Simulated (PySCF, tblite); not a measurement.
**C4H11GaN2O: geometry, infrared bands and NMR shifts**

Aim: predict the infrared bands and NMR shifts of C4H11GaN2O (`[H]/N=C/[C@H](O)[C](=C)[GaH2-][NH3+]`).

Programs: tblite 0.8.0 and PySCF 2.14.0, with density-fitted response routines of our own. Each step states its level of theory. These are calculated values for one molecule in the gas phase, unless marked as measured. Atoms are numbered from 0 throughout.

## Step 1: Starting geometry

19 atoms, charge 0, multiplicity 1; geometry from: force field or distance geometry start.

Bonds of the start (Å): C0–C1 1.33, C1–Ga2 1.97, Ga2–N3 1.88, C1–C4 1.50, C4–O5 1.39, C4–C6 1.47, C6–N7 1.29, C0–H8 1.08, C0–H9 1.11, Ga2–H10 1.61, Ga2–H11 1.64, N3–H12 1.07, N3–H13 1.02, N3–H14 1.06, C4–H15 1.12, O5–H16 0.97, C6–H17 1.09, N7–H18 1.01.

## Step 2: Geometry optimisation with GFN2-xTB

Job settings and geometry (Å):

```
{"job": {"kind": "relax", "xc": "GFN2-xTB", "basis": "xTB"}, "charge": 0, "multiplicity": 1}
C     -0.433800    -1.296400    -1.831800
C     -0.054700    -0.406500    -0.921000
Ga    -1.396700     0.834100    -0.196900
N     -1.666600     0.708800     1.662500
C      1.370900    -0.408600    -0.461000
O      2.024700     0.794300    -0.702600
C      1.561500    -0.765400     0.953700
N      1.844800     0.180200     1.785100
H      0.230800    -2.023300    -2.280700
H     -1.503200    -1.267500    -2.128200
H     -1.053300     2.367000    -0.533600
H     -2.861300     0.547900    -0.879300
H     -1.086400    -0.111800     2.035800
H     -2.637400     0.622900     1.969600
H     -1.221300     1.554400     2.129900
H      1.949100    -1.172300    -1.049400
H      1.462400     1.581500    -0.625000
H      1.470600    -1.793800     1.313400
H      1.990100     0.063800     2.782400
```

On the command line:

```sh
OMP_NUM_THREADS=1 python probes_run.py task.json out
```

The driver reads the jobs from task.json and runs them one after another.

The program printed:

```text
step      E/eV     max force
  0    -684.40464    3.516
  1    -684.75702    3.059
  2    -684.92611    1.165
  3    -685.01868    0.697
  4    -685.08345    0.477
  5    -685.11365    0.450
  6    -685.15043    0.405
  7    -685.17212    0.468
  8    -685.18879    0.363
  9    -685.20308    0.262
 10    -685.21857    0.304
 11    -685.23061    0.264
 12    -685.23982    0.201
 13    -685.24850    0.270
 14    -685.25919    0.302
 15    -685.27359    0.278
 16    -685.29134    0.267
 17    -685.31041    0.459
 18    -685.32639    0.614
 19    -685.31513    1.595
 20    -685.36234    0.320
 21    -685.37892    0.287
 22    -685.41815    0.773
 23    -685.43642    0.401
 24    -685.46421    0.369
 25    -685.49665    0.858
 26    -685.51367    0.358
 27    -685.52105    0.230
 28    -685.53025    0.281
 29    -685.53518    0.195
 30    -685.54289    0.203
 31    -685.54768    0.191
 32    -685.55567    0.203
 33    -685.56108    0.178
 34    -685.56634    0.181
 35    -685.57180    0.211
 36    -685.57760    0.172
 37    -685.58191    0.131
 38    -685.58504    0.114
 39    -685.58755    0.129
 40    -685.58996    0.139
 41    -685.59264    0.122
 42    -685.59554    0.116
 43    -685.59863    0.138
 44    -685.60231    0.195
 45    -685.60714    0.210
 46    -685.61305    0.169
 47    -685.61944    0.187
 48    -685.62558    0.205
 49    -685.63055    0.198
 50    -685.63451    0.210
 51    -685.63786    0.152
 52    -685.64224    0.165
 53    -685.64789    0.155
 54    -685.65180    0.153
 55    -685.65488    0.137
 56    -685.65779    0.137
 57    -685.66090    0.164
 58    -685.66424    0.197
 59    -685.66750    0.143
 60    -685.67088    0.131
 61    -685.67410    0.115
 62    -685.67759    0.140
 63    -685.68199    0.165
 64    -685.68622    0.145
 65    -685.68829    0.124
 66    -685.69062    0.123
 67    -685.69194    0.090
 68    -685.69402    0.109
 69    -685.69559    0.102
 70    -685.69858    0.103
 71    -685.70031    0.095
 72    -685.70164    0.071
 73    -685.70277    0.077
 74    -685.70464    0.111
 75    -685.70732    0.126
 76    -685.71026    0.133
 77    -685.71240    0.121
 78    -685.71390    0.087
 79    -685.71538    0.109
 80    -685.71736    0.129
 81    -685.71984    0.124
 82    -685.72250    0.121
 83    -685.72461    0.118
 84    -685.72700    0.103
 85    -685.72904    0.113
 86    -685.73124    0.108
 87    -685.73341    0.132
 88    -685.73553    0.118
 89    -685.73745    0.118
 90    -685.73934    0.129
 91    -685.74136    0.138
 92    -685.74404    0.119
 93    -685.74674    0.121
 94    -685.74904    0.104
 95    -685.75128    0.177
 96    -685.75363    0.126
 97    -685.75704    0.201
 98    -685.76108    0.189
 99    -685.76665    0.283
100    -685.76984    0.321
101    -685.77298    0.149
102    -685.77854    0.173
103    -685.78364    0.186
104    -685.78797    0.180
105    -685.79269    0.250
106    -685.79688    0.166
107    -685.79972    0.544
108    -685.80538    0.249
109    -685.81060    0.123
110    -685.81541    0.192
111    -685.81871    0.215
112    -685.82232    0.185
113    -685.82623    0.257
114    -685.82908    0.213
115    -685.83121    0.238
116    -685.83451    0.142
117    -685.83695    0.114
118    -685.83993    0.102
119    -685.84291    0.115
120    -685.84508    0.100
121    -685.84680    0.107
122    -685.84856    0.148
123    -685.85066    0.134
124    -685.85344    0.104
125    -685.85637    0.106
126    -685.85783    0.080
127    -685.85880    0.050
128    -685.85925    0.044
129    -685.85959    0.049
130    -685.86001    0.064
131    -685.86052    0.046
132    -685.86109    0.072
133    -685.86159    0.069
134    -685.86197    0.042
135    -685.86228    0.050
136    -685.86273    0.059
137    -685.86337    0.087
138    -685.86416    0.092
139    -685.86493    0.066
140    -685.86557    0.061
141    -685.86610    0.053
142    -685.86655    0.057
143    -685.86692    0.047
144    -685.86726    0.054
145    -685.86766    0.059
146    -685.86823    0.081
147    -685.86882    0.066
148    -685.86935    0.040
149    -685.86971    0.035
150    -685.86997    0.050
151    -685.87025    0.055
152    -685.87064    0.045
153    -685.87115    0.052
154    -685.87165    0.067
155    -685.87205    0.047
156    -685.87235    0.044
157    -685.87266    0.042
158    -685.87304    0.038
159    -685.87330    0.035
160    -685.87347    0.028
161    -685.87359    0.022
162    -685.87371    0.025
163    -685.87381    0.025
164    -685.87388    0.017
165    -685.87393    0.014
166    -685.87397    0.014
167    -685.87402    0.019
168    -685.87408    0.021
169    -685.87414    0.026
170    -685.87422    0.026
171    -685.87431    0.016
172    -685.87440    0.023
173    -685.87448    0.024
174    -685.87456    0.029
175    -685.87467    0.027
176    -685.87480    0.022
177    -685.87493    0.029
178    -685.87506    0.028
179    -685.87520    0.032
180    -685.87536    0.041
181    -685.87552    0.037
182    -685.87568    0.019
183    -685.87578    0.023
184    -685.87589    0.029
185    -685.87601    0.035
186    -685.87619    0.034
187    -685.87635    0.040
188    -685.87658    0.047
189    -685.87686    0.088
190    -685.87762    0.102
191    -685.87957    0.433
192    -685.87818    0.283
193    -685.88379    0.214
194    -685.88364    0.459
195    -685.88747    0.197
196    -685.89038    0.278
197    -685.89701    0.485
198    -685.90197    0.278
199    -685.90171    0.569
200    -685.90913    0.187
201    -685.90498    0.490
202    -685.91454    0.178
203    -685.91712    0.196
204    -685.92153    0.257
205    -685.92560    0.301
206    -685.92880    0.263
207    -685.93224    0.203
208    -685.93563    0.272
209    -685.92940    0.796
210    -685.93835    0.218
211    -685.93410    0.492
212    -685.94110    0.112
213    -685.94198    0.111
214    -685.94386    0.105
215    -685.94540    0.115
216    -685.94616    0.107
217    -685.94706    0.111
218    -685.94813    0.090
219    -685.94881    0.074
220    -685.94974    0.069
221    -685.95058    0.106
222    -685.95135    0.084
223    -685.95201    0.059
224    -685.95275    0.062
225    -685.95335    0.077
226    -685.95379    0.042
227    -685.95408    0.043
228    -685.95439    0.045
229    -685.95464    0.035
230    -685.95485    0.028
231    -685.95498    0.022
232    -685.95507    0.022
233    -685.95515    0.022
234    -685.95523    0.030
235    -685.95531    0.027
236    -685.95542    0.034
237    -685.95556    0.036
238    -685.95574    0.043
239    -685.95597    0.058
240    -685.95628    0.069
241    -685.95666    0.067
242    -685.95709    0.053
243    -685.95751    0.044
244    -685.95793    0.051
245    -685.95830    0.050
246    -685.95867    0.081
247    -685.95917    0.058
248    -685.95989    0.071
249    -685.96067    0.077
250    -685.96130    0.099
251    -685.96164    0.060
252    -685.96210    0.048
253    -685.96229    0.038
254    -685.96244    0.029
255    -685.96258    0.023
256    -685.96265    0.024
257    -685.96271    0.019
258    -685.96276    0.018
259    -685.96278    0.014
260    -685.96280    0.011
261    -685.96281    0.014
262    -685.96283    0.013
263    -685.96284    0.010
264    -685.96286    0.007
```

Step by step: (not every step is listed)

```
step  energy from step 0 (eV)  largest force (eV/Å)
   0                   0.0000                3.5164
   1                  -0.3524                3.0590
   2                  -0.5215                1.1647
   3                  -0.6140                0.6970
   4                  -0.6788                0.4767
   5                  -0.7090                0.4504
   6                  -0.7458                0.4052
   7                  -0.7675                0.4682
   8                  -0.7842                0.3633
  33                  -1.1564                0.1780
  58                  -1.2596                0.1971
  83                  -1.3200                0.1184
 108                  -1.4007                0.2493
 133                  -1.4570                0.0691
 158                  -1.4684                0.0381
 183                  -1.4711                0.0232
 208                  -1.5310                0.2718
 233                  -1.5505                0.0219
 258                  -1.5581                0.0181
 259                  -1.5581                0.0139
 260                  -1.5582                0.0110
 261                  -1.5582                0.0136
 262                  -1.5582                0.0127
 263                  -1.5582                0.0105
 264                  -1.5582                0.0069
```

Distances of close pairs at the start and the end, largest changes first:

```
   bond  before (Å)  after (Å)  change (Å)
 Ga2–O5       3.459      2.249      -1.210
 Ga2–N3       1.883      2.217      +0.334
Ga2–H11       1.641      1.534      -0.107
Ga2–H10       1.607      1.540      -0.067
 N3–H12       1.072      1.018      -0.054
 C1–Ga2       1.966      2.013      +0.048
 N3–H14       1.064      1.017      -0.046
  C4–O5       1.390      1.424      +0.034
```

The end geometry stands in the next job.

## Step 3: Infrared spectrum with GFN2-xTB

Job settings and geometry (Å):

```
{"job": {"kind": "ir", "xc": "GFN2-xTB", "basis": "xTB"}, "charge": 0, "multiplicity": 1}
C     -0.475591    -1.897938    -0.364539
C     -0.137820    -0.615653    -0.323133
Ga    -0.842072     1.208765     0.155473
N     -2.759342     0.492432     1.007800
C      1.231927    -0.151823    -0.793413
O      1.132770     1.263055    -0.918571
C      2.229595    -0.502853     0.253816
N      2.783635     0.438654     0.877560
H      0.182226    -2.679030    -0.731482
H     -1.448234    -2.231987    -0.033046
H     -0.347462     1.850884     1.464379
H     -1.541064     2.099897    -0.879578
H     -3.288412     0.006299     0.286657
H     -3.331370     1.255491     1.361392
H     -2.589966    -0.159300     1.770577
H      1.517722    -0.590760    -1.760858
H      1.882769     1.619030    -0.405138
H      2.369358    -1.573925     0.431570
H      3.421528     0.178011     1.623401
```

The program printed:

```text
mode    cm-1     km/mol
  1      30.5      3.55
  2      82.0      8.72
  3      92.0      9.32
  4     104.2      8.81
  5     125.9      0.14
  6     195.8      0.58
  7     209.2     44.78
  8     247.4      5.97
  9     275.3     44.19
 10     294.9      9.87
 11     315.8     53.21
 12     351.9     18.05
 13     381.6     61.37
 14     420.6     47.45
 15     489.5     44.39
 16     493.8    179.01
 17     556.4     98.70
 18     617.2      3.36
 19     657.4    145.77
 20     671.1    177.72
 21     690.0     54.59
 22     708.9    434.44
 23     767.8     23.48
 24     891.1     24.47
 25     919.3     19.84
 26     977.1     42.15
 27     995.2     19.44
 28    1053.8     71.80
 29    1112.6     35.73
 30    1132.4     11.14
 31    1167.7      6.31
 32    1208.3    254.76
 33    1230.0     76.68
 34    1274.9    109.80
 35    1343.7     17.73
 36    1422.6      2.68
 37    1494.5     35.45
 38    1495.9     36.69
 39    1667.2     25.21
 40    1706.1    107.55
 41    1731.0    208.45
 42    1802.4    552.50
 43    2855.1     42.98
 44    2888.9     86.09
 45    2999.9    109.89
 46    3061.2     56.49
 47    3278.9    118.59
 48    3363.5     27.68
 49    3371.7      5.48
 50    3384.4      7.92
 51    3393.0      8.92
```

The strongest bands and the atoms that carry them (share of the mass-weighted mode):

```
cm⁻¹  km/mol                                  atoms
 494   179.0            C1 22 %, H11 16 %, H10 13 %
 657   145.8            H11 32 %, H10 22 %, H9 11 %
 671   177.7             H11 30 %, H9 22 %, H8 14 %
 709   434.4                     H10 47 %, H11 40 %
1208   254.8  H12 28 %, H14 28 %, H13 28 %, N3 15 %
1731   208.4                     H10 69 %, H11 24 %
1802   552.5                     H11 73 %, H10 25 %
3279   118.6                               H16 94 %
```

## Step 4: Shielding tensors: PBE0/pcSseg-1

Same as in step 3 but for these lines:

```diff
@@ -1,2 +1,2 @@
-{"job": {"kind": "ir", "xc": "GFN2-xTB", "basis": "xTB"}, "charge": 0, "multiplicity": 1}
+{"job": {"kind": "nmr", "xc": "PBE0", "basis": "pcSseg-1"}, "charge": 0, "multiplicity": 1}
 C     -0.475591    -1.897938    -0.364539
```

Method: GIAO PBE0/pcSseg-1 NMR shielding, non-relativistic, gas phase.

The program printed:

```text
coarse grid: 70752 points
cycle   1  E = -2267.5380955766  dE =  4.029e-01  |g| = 1.134e+00  |ddm| = 4.010e+00
cycle   2  E = -2267.4164760446  dE =  1.216e-01  |g| = 1.413e+00  |ddm| = 1.620e+00
cycle   3  E = -2267.6838908947  dE = -2.674e-01  |g| = 1.959e-01  |ddm| = 1.099e+00
cycle   4  E = -2267.6903260070  dE = -6.435e-03  |g| = 8.756e-02  |ddm| = 1.913e-01
cycle   5  E = -2267.6916705103  dE = -1.345e-03  |g| = 2.049e-02  |ddm| = 7.725e-02
cycle   6  E = -2267.6917487947  dE = -7.828e-05  |g| = 7.338e-03  |ddm| = 1.929e-02
cycle   7  E = -2267.6917593432  dE = -1.055e-05  |g| = 1.401e-03  |ddm| = 7.083e-03
cycle   8  E = -2267.6917597309  dE = -3.877e-07  |g| = 5.819e-04  |ddm| = 2.052e-03
final grid: 150408 points
cycle   9  E = -2267.6918242966  dE =  3.310e-08  |g| = 9.213e-04  |ddm| = 2.535e-03
cycle  10  E = -2267.6918238353  dE =  4.613e-07  |g| = 1.636e-03  |ddm| = 2.249e-03
cycle  11  E = -2267.6918245085  dE = -6.732e-07  |g| = 1.277e-04  |ddm| = 1.398e-03
cycle  12  E = -2267.6918245122  dE = -3.652e-09  |g| = 2.222e-05  |ddm| = 1.212e-04
cycle  13  E = -2267.6918245123  dE = -9.459e-11  |g| = 8.912e-06  |ddm| = 2.225e-05
converged SCF energy = -2267.6918245123

GIAO shielding tensors (ppm)
atom      isotropic    diamagn.    paramagn.     s11        s22        s33       span
  0 C       64.869     254.291    -189.422    -50.631     83.273    161.966    212.597
  1 C        2.505     262.747    -260.242   -109.437     -5.164    122.115    231.552
  2 Ga    1574.990    2637.438   -1062.448   1508.250   1574.370   1642.351    134.101
  3 N      238.449     317.228     -78.779    225.931    241.898    247.518     21.587
  4 C      101.553     247.915    -146.362     71.588    112.723    120.349     48.760
  5 O      278.537     395.868    -117.330    223.979    269.960    341.674    117.695
  6 C        9.673     254.487    -244.813   -100.459      9.851    119.628    220.087
  7 N      -50.047     321.740    -371.788   -341.575    -65.883    257.316    598.890
  8 H       25.648      31.671      -6.023     21.887     24.697     30.360      8.473
  9 H       26.366      32.906      -6.541     23.940     24.602     30.554      6.614
 10 H       27.501      30.602      -3.101     19.957     25.110     37.437     17.480
 11 H       27.371      30.140      -2.769     19.804     24.446     37.863     18.059
 12 H       30.032      30.209      -0.177     23.866     26.872     39.358     15.493
 13 H       30.194      28.298       1.897     23.848     25.941     40.793     16.945
 14 H       30.159      30.844      -0.685     23.882     27.081     39.515     15.633
 15 H       26.647      30.607      -3.960     22.097     26.289     31.554      9.458
 16 H       25.979      32.918      -6.939     16.773     22.439     38.726     21.954
 17 H       23.644      30.997      -7.353     21.156     24.266     25.511      4.355
 18 H       21.444      29.481      -8.037     16.174     23.764     24.395      8.221
```

Wall time 2.1 min (1 thread of Intel Xeon at 2.50GHz, shared host); peak memory 0.88 GiB.

The references, computed at this level on geometries of the same kind, shield at (ppm): 1H TMS 31.72, 13C TMS 186.9, 15N NH3 267.7, 17O H2O 336.1. Their shielding less the atom's gives the shift. The references are single molecules in the gas phase, so shifts against H2O, NH3, PH3, H3PO4 or CFCl3 are not on the usual liquid scales and can be off by tens of ppm. Atoms listed in one row are averaged.

```
        atoms                            environment  σ (ppm)  δ (ppm)
           C1               carbon bonded to 2 C, Ga      2.5    184.4
           C6               carbon bonded to C, N, H      9.7    177.3
           C0                carbon bonded to C, 2 H     64.9    122.1
           C4             carbon bonded to 2 C, O, H    101.6     85.4
          H18     hydrogen on a nitrogen bonded to C    21.44    10.27
          H17    hydrogen on a carbon bonded to C, N    23.64     8.07
           H8       hydrogen on a carbon bonded to C    25.65     6.07
          H16      hydrogen on an oxygen bonded to C    25.98     5.74
           H9       hydrogen on a carbon bonded to C    26.37     5.35
          H15  hydrogen on a carbon bonded to 2 C, O    26.65     5.07
          H11        hydrogen on a Ga bonded to C, N    27.37     4.35
          H10        hydrogen on a Ga bonded to C, N    27.50     4.22
H12, H13, H14    hydrogen on a nitrogen bonded to Ga    30.13     1.59
          Ga2                 Ga bonded to C, N, 2 H     1575        –
           N7                nitrogen bonded to C, H    -50.0    317.8
           N3             nitrogen bonded to Ga, 3 H    238.4     29.3
           O5                  oxygen bonded to C, H    278.5     57.5
```

The run also stored atomic charges by several schemes (e):

```
atoms  Mulliken    IAO  Hirshfeld  ESP fit
   C0     -0.14  -0.34      -0.14    -0.54
   C1     -0.58  -0.25      -0.13    -0.13
  Ga2      0.67   0.38       0.23     0.62
   N3     -0.48  -0.59      -0.18    -0.74
   C4      0.12   0.06       0.03     0.12
   O5     -0.46  -0.49      -0.16    -0.51
   C6      0.10   0.05       0.06     0.19
   N7     -0.38  -0.44      -0.20    -0.66
```

Mayer bond orders: C0–C1 2.00, C1–Ga2 0.59, Ga2–N3 0.26, C1–C4 0.94, C4–O5 0.91, C4–C6 0.97, C6–N7 1.97.

## Step 5: Results

| quantity | value |
| --- | --- |
| strongest single infrared mode (GFN2-xTB) | 1802 cm⁻¹, 552 km/mol |
| zero-point energy (GFN2-xTB) | 88.6 kcal/mol |
| 13C shifts against TMS (PBE0/pcSseg-1) | 184.4, 177.3, 122.1, 85.4 ppm |
| 1H shifts against TMS (PBE0/pcSseg-1, means over atoms taken as alike) | 10.27, 8.07, 6.07, 5.74, 5.35, 5.07, 4.35, 4.22, 1.59 ppm |
| 15N shifts against NH3 (PBE0/pcSseg-1) | 317.8, 29.3 ppm |
| 17O shifts against H2O (PBE0/pcSseg-1) | 57.5 ppm |
| shieldings of Ga (PBE0/pcSseg-1) | Ga2 1575.0 ppm |

In words: Over 264 steps the energy fell by 1.558 eV; of the close pairs, Ga2–O5 changed most, 3.459 to 2.249 Å. No mode is imaginary among the 51: a minimum at this level. The strongest single mode, at 1802 cm⁻¹, moves mainly H11. GFN2-xTB is a fitted tight-binding method: band positions and strengths are rough. Its intensities can rank the bands wrongly. At PBE0/pcSseg-1: The widest tensor belongs to N7: span 599 ppm, with a paramagnetic part of -372 ppm. Spin-orbit coupling is left out, which matters for shieldings and couplings at and beside the heavy atoms.
